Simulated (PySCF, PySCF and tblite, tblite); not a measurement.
# C₈H₇F: conformers and averaged spectra

Which conformers does C₈H₇F (`C=Cc1cccc(F)c1`) populate, and what do their averaged NMR parameters look like?

Computed with tblite 0.8.0 (tight binding) and PySCF 2.14.0 (DFT, with response routines of our own); each step states its level. Atoms count from 0 throughout.

## Step 1: The molecule as given

16 atoms, charge 0, multiplicity 1; geometry from: MMFF94s geometry.

Bonds of the start (Å): C0–C1 1.35, C0–H10 1.07, C0–H9 1.09, C1–C2 1.46, C1–H11 1.08, C2–C3 1.42, C2–C8 1.40, C3–C4 1.40, C3–H12 1.08, C4–C5 1.39, C4–H13 1.09, C5–C6 1.39, C5–H14 1.08, C6–C8 1.40, C6–F7 1.34, C8–H15 1.08.

## Step 2: GFN2-xTB relaxation, conformer 1

The job: settings as JSON, then the geometry in Å.

```
{"job": {"xc": "GFN2-xTB", "basis": "xTB", "kind": "relax"}, "charge": 0, "multiplicity": 1}
C      2.766800    -0.632700    -0.363600
C      1.897800     0.364500    -0.085900
C      0.452300     0.204900     0.002800
C     -0.369700     1.309800    -0.347800
C     -1.763800     1.213000    -0.249700
C     -2.363400     0.032700     0.173400
C     -1.555100    -1.042200     0.522800
F     -2.122000    -2.174100     0.958200
C     -0.163100    -0.971400     0.448900
H      2.429600    -1.644400    -0.569700
H      3.822500    -0.436800    -0.410000
H      2.288300     1.357600     0.100400
H      0.073600     2.235200    -0.670200
H     -2.374100     2.067200    -0.532800
H     -3.440900    -0.044500     0.249300
H      0.413500    -1.829900     0.762500
```

Launch:

```
OMP_NUM_THREADS=1 python ens_run.py task.json out
```

The driver reads the study from task.json and runs its stages one after another.

The log of the run:

```text
step      E/eV     max force
  0    -690.79314    1.549
  1    -690.82909    1.296
  2    -690.84787    0.285
  3    -690.85364    0.193
  4    -690.85803    0.157
  5    -690.85888    0.086
  6    -690.85956    0.079
  7    -690.86040    0.097
  8    -690.86124    0.068
  9    -690.86173    0.066
 10    -690.86203    0.059
 11    -690.86233    0.056
 12    -690.86272    0.053
 13    -690.86309    0.046
 14    -690.86337    0.040
 15    -690.86363    0.046
 16    -690.86397    0.056
 17    -690.86442    0.057
 18    -690.86485    0.045
 19    -690.86522    0.046
 20    -690.86557    0.041
 21    -690.86599    0.055
 22    -690.86645    0.057
 23    -690.86683    0.044
 24    -690.86708    0.040
 25    -690.86733    0.047
 26    -690.86763    0.050
 27    -690.86797    0.051
 28    -690.86833    0.045
 29    -690.86867    0.051
 30    -690.86896    0.044
 31    -690.86916    0.031
 32    -690.86916    0.031
 33    -690.86925    0.024
 34    -690.86940    0.029
 35    -690.86948    0.032
 36    -690.86965    0.029
 37    -690.86980    0.031
 38    -690.86991    0.030
 39    -690.87001    0.033
 40    -690.87013    0.030
 41    -690.87025    0.028
 42    -690.87039    0.026
 43    -690.87053    0.035
 44    -690.87067    0.036
 45    -690.87080    0.031
 46    -690.87092    0.024
 47    -690.87106    0.031
 48    -690.87121    0.038
 49    -690.87137    0.035
 50    -690.87151    0.028
 51    -690.87163    0.029
 52    -690.87176    0.034
 53    -690.87189    0.035
 54    -690.87201    0.030
 55    -690.87211    0.027
 56    -690.87219    0.032
 57    -690.87228    0.037
 58    -690.87239    0.036
 59    -690.87250    0.033
 60    -690.87263    0.037
 61    -690.87280    0.038
 62    -690.87302    0.050
 63    -690.87327    0.049
 64    -690.87352    0.040
 65    -690.87374    0.034
 66    -690.87395    0.036
 67    -690.87413    0.033
 68    -690.87427    0.032
 69    -690.87438    0.037
 70    -690.87452    0.042
 71    -690.87470    0.039
 72    -690.87487    0.031
 73    -690.87500    0.028
 74    -690.87510    0.035
 75    -690.87522    0.039
 76    -690.87539    0.033
 77    -690.87554    0.020
 78    -690.87560    0.019
 79    -690.87565    0.019
 80    -690.87572    0.022
 81    -690.87579    0.023
 82    -690.87586    0.020
 83    -690.87592    0.018
 84    -690.87596    0.017
 85    -690.87600    0.016
 86    -690.87605    0.023
 87    -690.87610    0.023
 88    -690.87615    0.018
 89    -690.87620    0.017
 90    -690.87624    0.017
 91    -690.87629    0.025
 92    -690.87635    0.024
 93    -690.87640    0.017
 94    -690.87644    0.010
 95    -690.87645    0.012
 96    -690.87647    0.011
 97    -690.87650    0.010
 98    -690.87653    0.011
 99    -690.87655    0.012
100    -690.87657    0.011
101    -690.87659    0.009
102    -690.87661    0.008
103    -690.87662    0.007
104    -690.87663    0.007
105    -690.87664    0.006
106    -690.87664    0.004
107    -690.87665    0.005
108    -690.87665    0.004
```

Gain 0.084 eV; displacement 0.27 Å root mean square.

GFN2-xTB relaxation, conformer 2:

The job: settings as JSON, then the geometry in Å.

```
{"job": {"xc": "GFN2-xTB", "basis": "xTB", "kind": "relax"}, "charge": 0, "multiplicity": 1}
C      2.835500    -0.297800    -0.289100
C      1.855100     0.200600     0.487900
C      0.431200     0.097300     0.215000
C     -0.146600    -1.002000    -0.440500
C     -1.525500    -1.079500    -0.654000
C     -2.355400    -0.039900    -0.242500
C     -1.791000     1.056700     0.407100
F     -2.580000     2.055100     0.827700
C     -0.416700     1.127300     0.645600
H      2.615600    -0.807300    -1.218000
H      3.867200    -0.177100    -0.014100
H      2.131600     0.721700     1.409600
H      0.472700    -1.839500    -0.742800
H     -1.945100    -1.944000    -1.166000
H     -3.424900    -0.067100    -0.406500
H     -0.031200     2.004400     1.169200
```

The log of the run:

```text
step      E/eV     max force
  0    -690.80444    1.220
  1    -690.83272    1.069
  2    -690.84608    0.297
  3    -690.85216    0.237
  4    -690.85572    0.149
  5    -690.85631    0.081
  6    -690.85699    0.106
  7    -690.85783    0.144
  8    -690.85846    0.080
  9    -690.85880    0.058
 10    -690.85910    0.077
 11    -690.85949    0.116
 12    -690.85989    0.098
 13    -690.86022    0.045
 14    -690.86049    0.047
 15    -690.86082    0.109
 16    -690.86127    0.135
 17    -690.86180    0.106
 18    -690.86226    0.058
 19    -690.86264    0.052
 20    -690.86302    0.090
 21    -690.86343    0.084
 22    -690.86383    0.043
 23    -690.86417    0.038
 24    -690.86417    0.038
 25    -690.86431    0.035
 26    -690.86461    0.032
 27    -690.86470    0.031
 28    -690.86500    0.076
 29    -690.86522    0.075
 30    -690.86538    0.036
 31    -690.86550    0.025
 32    -690.86562    0.042
 33    -690.86575    0.053
 34    -690.86591    0.039
 35    -690.86606    0.029
 36    -690.86618    0.029
 37    -690.86630    0.036
 38    -690.86643    0.043
 39    -690.86660    0.042
 40    -690.86679    0.033
 41    -690.86697    0.041
 42    -690.86716    0.036
 43    -690.86739    0.038
 44    -690.86766    0.042
 45    -690.86799    0.053
 46    -690.86839    0.068
 47    -690.86891    0.059
 48    -690.86949    0.062
 49    -690.87001    0.054
 50    -690.87039    0.042
 51    -690.87071    0.044
 52    -690.87105    0.045
 53    -690.87146    0.049
 54    -690.87179    0.061
 55    -690.87193    0.076
 56    -690.87226    0.046
 57    -690.87251    0.037
 58    -690.87278    0.038
 59    -690.87297    0.029
 60    -690.87311    0.024
 61    -690.87321    0.027
 62    -690.87329    0.023
 63    -690.87338    0.018
 64    -690.87345    0.021
 65    -690.87350    0.024
 66    -690.87355    0.018
 67    -690.87359    0.014
 68    -690.87373    0.020
 69    -690.87378    0.019
 70    -690.87384    0.016
 71    -690.87387    0.017
 72    -690.87392    0.017
 73    -690.87396    0.017
 74    -690.87401    0.014
 75    -690.87404    0.019
 76    -690.87406    0.013
 77    -690.87408    0.011
 78    -690.87409    0.008
 79    -690.87410    0.009
 80    -690.87412    0.008
 81    -690.87413    0.009
 82    -690.87415    0.009
 83    -690.87417    0.008
 84    -690.87419    0.008
 85    -690.87420    0.007
 86    -690.87420    0.005
 87    -690.87421    0.004
 88    -690.87421    0.004
```

Relaxing gained 0.070 eV and moved the atoms by 0.27 Å on average (rms).

## Step 3: DFT optimisation, start 1: PBE0-D3(BJ)/def2-SVP

The job: settings as JSON, then the geometry in Å.

```
{"job": {"kind": "geom", "xc": "PBE0", "basis": "def2-SVP", "d3": "d3bj", "grid": 1, "maxiter": 40}, "charge": 0, "multiplicity": 1}
C      2.777387    -0.627815    -0.157964
C      1.872917     0.338497    -0.260568
C      0.431522     0.205174    -0.083813
C     -0.420103     1.041063    -0.809912
C     -1.793412     0.952614    -0.682079
C     -2.359216     0.027121     0.178058
C     -1.510743    -0.796030     0.896819
F     -2.045740    -1.703426     1.743880
C     -0.138056    -0.726559     0.784286
H      2.521674    -1.646744     0.076129
H      3.824455    -0.430356    -0.310333
H      2.202528     1.341024    -0.504609
H      0.005926     1.768878    -1.485197
H     -2.431313     1.608875    -1.254739
H     -3.427198    -0.062366     0.296361
H      0.469097    -1.393712     1.373863
```

The log of the run:

```text
step      E/eV     max force
  0    -11105.89638   1.0454
  1    -11105.96166   0.2049
  2    -11105.96498   0.4461
  3    -11105.96510   0.2909
  4    -11105.97124   0.0768
  5    -11105.97315   0.1742
  6    -11105.97497   0.1814
  7    -11105.97839   0.1165
  8    -11105.98011   0.1433
  9    -11105.98118   0.0849
 10    -11105.98096   0.2006
 11    -11105.98199   0.1131
 12    -11105.98195   0.1159
 13    -11105.98215   0.0065
```

Run time: 2.7 min. Hardware: 1 thread of Arm Neoverse V1, shared host; peak memory 0.64 GiB.

Gain 0.086 eV; displacement 0.27 Å root mean square.

## Step 4: DFT optimisation, start 2: PBE0-D3(BJ)/def2-SVP

The job: settings as JSON, then the geometry in Å.

```
{"job": {"kind": "geom", "xc": "PBE0", "basis": "def2-SVP", "d3": "d3bj", "grid": 1, "maxiter": 40}, "charge": 0, "multiplicity": 1}
C      2.820294    -0.449412    -0.145508
C      1.857736     0.315857     0.354851
C      0.422804     0.157731     0.147763
C     -0.190626    -1.083734    -0.031089
C     -1.554814    -1.181988    -0.226192
C     -2.349793    -0.047896    -0.248621
C     -1.737720     1.178814    -0.068476
F     -2.495735     2.297361    -0.085315
C     -0.377792     1.300668     0.128808
H      2.624110    -1.296047    -0.780666
H      3.857012    -0.250048     0.064130
H      2.129468     1.157228     0.980426
H      0.404218    -1.982844    -0.014102
H     -2.008864    -2.151969    -0.362738
H     -3.415884    -0.103030    -0.399875
H      0.052667     2.281334     0.263984
```

The log of the run:

```text
step      E/eV     max force
  0    -11105.89140   1.0285
  1    -11105.95669   0.2015
  2    -11105.95886   0.4462
  3    -11105.95941   0.2811
  4    -11105.96542   0.0691
  5    -11105.96680   0.1619
  6    -11105.96814   0.1761
  7    -11105.97067   0.1254
  8    -11105.97211   0.1307
  9    -11105.97253   0.1689
 10    -11105.97315   0.1879
 11    -11105.97394   0.0860
 12    -11105.97405   0.1085
 13    -11105.97432   0.0239
```

Wall time 2.9 min (1 thread of Arm Neoverse V1, shared host); peak memory 0.63 GiB.

Gain 0.083 eV; displacement 0.28 Å root mean square.

## Step 5: Shieldings, conformer 1: WP04/pcSseg-1 in chloroform

The job: settings as JSON, then the geometry in Å.

```
{"job": {"xc": "WP04", "basis": "pcSseg-1", "solvent": "chloroform", "kind": "nmr", "pop": true}, "charge": 0, "multiplicity": 1}
C      2.817301    -0.559519     0.040692
C      1.866459     0.260887    -0.420407
C      0.420969     0.165079    -0.180804
C     -0.435450     1.094468    -0.790741
C     -1.813067     1.036940    -0.592425
C     -2.370112     0.053869     0.220531
C     -1.514596    -0.863178     0.824814
F     -2.032125    -1.808420     1.609508
C     -0.142887    -0.824734     0.639375
H      2.592408    -1.424271     0.671052
H      3.868418    -0.391241    -0.203076
H      2.169151     1.103821    -1.051377
H     -0.009462     1.871312    -1.430205
H     -2.463873     1.768498    -1.076758
H     -3.444880    -0.015652     0.395900
H      0.471470    -1.571621     1.144101
```

The log of the run:

```text
coarse grid: 14120 points
cycle   1  E = -417.9555670391  dE =  1.257e+00  |g| = 8.369e-01  |ddm| = 4.141e+00
cycle   2  E = -417.8785607927  dE =  7.701e-02  |g| = 1.092e+00  |ddm| = 1.621e+00
cycle   3  E = -418.0856975185  dE = -2.071e-01  |g| = 1.744e-01  |ddm| = 9.340e-01
cycle   4  E = -418.0924448757  dE = -6.747e-03  |g| = 3.967e-02  |ddm| = 1.706e-01
cycle   5  E = -418.0927543231  dE = -3.094e-04  |g| = 2.069e-02  |ddm| = 4.941e-02
cycle   6  E = -418.0928652785  dE = -1.110e-04  |g| = 3.750e-03  |ddm| = 2.167e-02
cycle   7  E = -418.0928678621  dE = -2.584e-06  |g| = 2.077e-03  |ddm| = 4.660e-03
final grid: 138872 points
cycle   8  E = -418.1825342619  dE = -5.372e-05  |g| = 1.006e-02  |ddm| = 6.394e-02
cycle   9  E = -418.1825014186  dE =  3.284e-05  |g| = 1.600e-02  |ddm| = 2.368e-02
cycle  10  E = -418.1825571932  dE = -5.577e-05  |g| = 2.511e-03  |ddm| = 1.517e-02
cycle  11  E = -418.1825587095  dE = -1.516e-06  |g| = 5.456e-04  |ddm| = 2.145e-03
cycle  12  E = -418.1825587702  dE = -6.078e-08  |g| = 1.871e-04  |ddm| = 5.627e-04
cycle  13  E = -418.1825587775  dE = -7.312e-09  |g| = 3.478e-05  |ddm| = 1.735e-04
cycle  14  E = -418.1825587778  dE = -2.096e-10  |g| = 2.178e-05  |ddm| = 5.112e-05
converged SCF energy = -418.1825587778

GIAO shielding tensors (ppm)
atom      isotropic    diamagn.    paramagn.     s11        s22        s33       span
  0 C       51.913     256.683    -204.770    -59.685     58.175    157.248    216.933
  1 C       30.721     251.513    -220.792    -82.535     43.444    131.253    213.788
  2 C       28.208     259.001    -230.793    -62.180     -8.050    154.855    217.035
  3 C       41.065     253.424    -212.360    -56.829     28.974    151.049    207.878
  4 C       36.923     255.983    -219.060    -70.909     21.376    160.303    231.211
  5 C       51.342     257.371    -206.029    -33.375     33.623    153.777    187.152
  6 C        0.811     255.786    -254.976    -86.850     19.695     69.586    156.437
  7 F      299.012     481.771    -182.759    228.672    309.231    359.133    130.461
  8 C       57.222     255.659    -198.437    -24.532     38.081    158.117    182.650
  9 H       25.555      32.892      -7.337     23.171     23.825     29.670      6.499
 10 H       26.075      26.999      -0.924     24.339     24.711     29.176      4.837
 11 H       25.130      31.659      -6.529     22.418     24.012     28.960      6.542
 12 H       24.659      33.385      -8.725     21.322     24.522     28.135      6.813
 13 H       24.305      29.803      -5.499     21.129     24.815     26.970      5.841
 14 H       24.630      28.709      -4.079     21.320     25.018     27.552      6.233
 15 H       24.167      34.011      -9.845     19.682     23.834     28.984      9.302
```

Wall time 36 s (1 thread of Arm Neoverse V1, shared host); peak memory 1 GiB.

Key values: HOMO -7.90 eV, LUMO -3.34 eV; dipole 1.95 D.

The fields below are evaluated on a grid from the run's orbitals.

Frontier orbitals at WP04/pcSseg-1, with the share of their density that lies nearest to each atom:

| orbital | energy (eV) | lies on |
| --- | --- | --- |
| HOMO | -7.90 | C0 23 %; C2, C5 about 15 % each; C1, C3 about 12 % each |
| LUMO | -3.34 | C0, C2 about 16 % each; C5 14 %; C1, C8 about 11 % each |

ELF in a plane through or near 16 of the atoms.

Ten even steps from '0' (0.00) to '9' (1.00):
```
0000000000000000000000000000
0000000000000000000000000000
0000000000000000000000000000
0000000000000000443100000000
0000000000048401887620000000
0000001670089910723730000000
0000007996089953476200000000
0000005999038428335137700000
0000445896005237268699950000
0007999357336872153299960000
0007999664294452178558610000
0001894133275873821400000000
0000010079941524923871000000
0000000499922897449999000000
0000000289707999018997000000
0000000013006999003871000000
0000000000001573000000000000
0000000000000000000000000000
0000000000000000000000000000
0000000000000000000000000000
```
The map spans 13.0 Å across and 10.3 Å up, centred on the molecule. Atoms in the plane (x, y in Å): C0 (-2.9, 0.3), C1 (-1.8, -0.6), C2 (-0.4, -0.3), C3 (0.5, -1.3), C4 (1.9, -1.1), C5 (2.4, 0.2), C6 (1.4, 1.3), F7 (1.9, 2.5), C8 (0.1, 1.1), H9 (-2.7, 1.4), H10 (-3.9, -0.1), H11 (-2.1, -1.6), H12 (0.2, -2.3), H13 (2.6, -1.9), H14 (3.4, 0.5), H15 (-0.6, 1.9).

log10 of the density (e/Å³) in the same plane.

Ten even steps from ' ' (-4.0) to '@' (1.7):
```
                                                        
                                  ..                    
                              ..::----::..              
                    ....::::::--++++++==--..            
            ..::::::::--====--==**%%%%**==::            
          ..::--------==++++++++##@@@@**==--            
        ..::==++++++==++####****######++==--::..        
      ..--==++**##**==++####%%##@@%%##++++++==::..      
    ..::==++**####**++++**##@@########******==--..      
    ::--++**##%%@@##****######****##%%######++--::      
    ::--++**########%%##@@@@##****######**++==--..      
    ..::====++++**################%%##**++==::..        
      ..::----==**####******%%@@######**++==::..        
          ..::==++****++++**####****####**==::          
            ..--========++**##**++==++++++--..          
              ..::------==++++++==--====--::..          
                  ......::------::..::::....            
                        ........                        
                                                        
                                                        
```
The map spans 13.0 Å across and 10.3 Å up, centred on the molecule. Atoms in the plane (x, y in Å): C0 (-2.9, 0.3), C1 (-1.8, -0.6), C2 (-0.4, -0.3), C3 (0.5, -1.3), C4 (1.9, -1.1), C5 (2.4, 0.2), C6 (1.4, 1.3), F7 (1.9, 2.5), C8 (0.1, 1.1), H9 (-2.7, 1.4), H10 (-3.9, -0.1), H11 (-2.1, -1.6), H12 (0.2, -2.3), H13 (2.6, -1.9), H14 (3.4, 0.5), H15 (-0.6, 1.9).

On the surface of density 0.002 e/bohr³ the electrostatic potential runs from -0.94 V near F7 to 1.10 V near H15.

## Step 6: Single-point energy, conformer 1: PBE0/def2-SVPD in chloroform

Changed since step 5:

```diff
@@ -1,2 +1,2 @@
-{"job": {"xc": "WP04", "basis": "pcSseg-1", "solvent": "chloroform", "kind": "nmr", "pop": true}, "charge": 0, "multiplicity": 1}
+{"job": {"xc": "PBE0", "basis": "def2-SVPD", "solvent": "chloroform", "kind": "sp"}, "charge": 0, "multiplicity": 1}
 C      2.817301    -0.559519     0.040692
```

The log of the run:

```text
coarse grid: 14120 points
cycle   1  E = -408.0363728792  dE =  1.370e+00  |g| = 4.685e-01  |ddm| = 1.289e+01
cycle   2  E = -408.0221881571  dE =  1.418e-02  |g| = 5.584e-01  |ddm| = 3.321e+00
cycle   3  E = -408.0843470854  dE = -6.216e-02  |g| = 7.796e-02  |ddm| = 1.108e+00
cycle   4  E = -408.0856247182  dE = -1.278e-03  |g| = 3.049e-02  |ddm| = 3.332e-01
cycle   5  E = -408.0858522655  dE = -2.275e-04  |g| = 8.800e-03  |ddm| = 1.295e-01
cycle   6  E = -408.0858710609  dE = -1.880e-05  |g| = 2.385e-03  |ddm| = 3.754e-02
cycle   7  E = -408.0858724236  dE = -1.363e-06  |g| = 7.796e-04  |ddm| = 8.890e-03
final grid: 138872 points
cycle   8  E = -408.1463959659  dE = -3.647e-05  |g| = 7.708e-03  |ddm| = 2.831e-01
cycle   9  E = -408.1463899239  dE =  6.042e-06  |g| = 9.742e-03  |ddm| = 6.598e-02
cycle  10  E = -408.1464108723  dE = -2.095e-05  |g| = 1.469e-03  |ddm| = 2.993e-02
cycle  11  E = -408.1464113178  dE = -4.455e-07  |g| = 2.144e-04  |ddm| = 3.653e-03
cycle  12  E = -408.1464113257  dE = -7.899e-09  |g| = 1.303e-04  |ddm| = 1.129e-03
cycle  13  E = -408.1464113299  dE = -4.176e-09  |g| = 2.140e-05  |ddm| = 4.142e-04
cycle  14  E = -408.1464113300  dE = -1.095e-10  |g| = 6.172e-06  |ddm| = 1.104e-04
converged SCF energy = -408.1464113300
```

It took 20 s on 1 thread of Arm Neoverse V1, shared host; peak memory 0.96 GiB.

Key values: HOMO -6.78 eV, LUMO -1.35 eV; dipole 1.78 D.

[end of part 1 of 2]
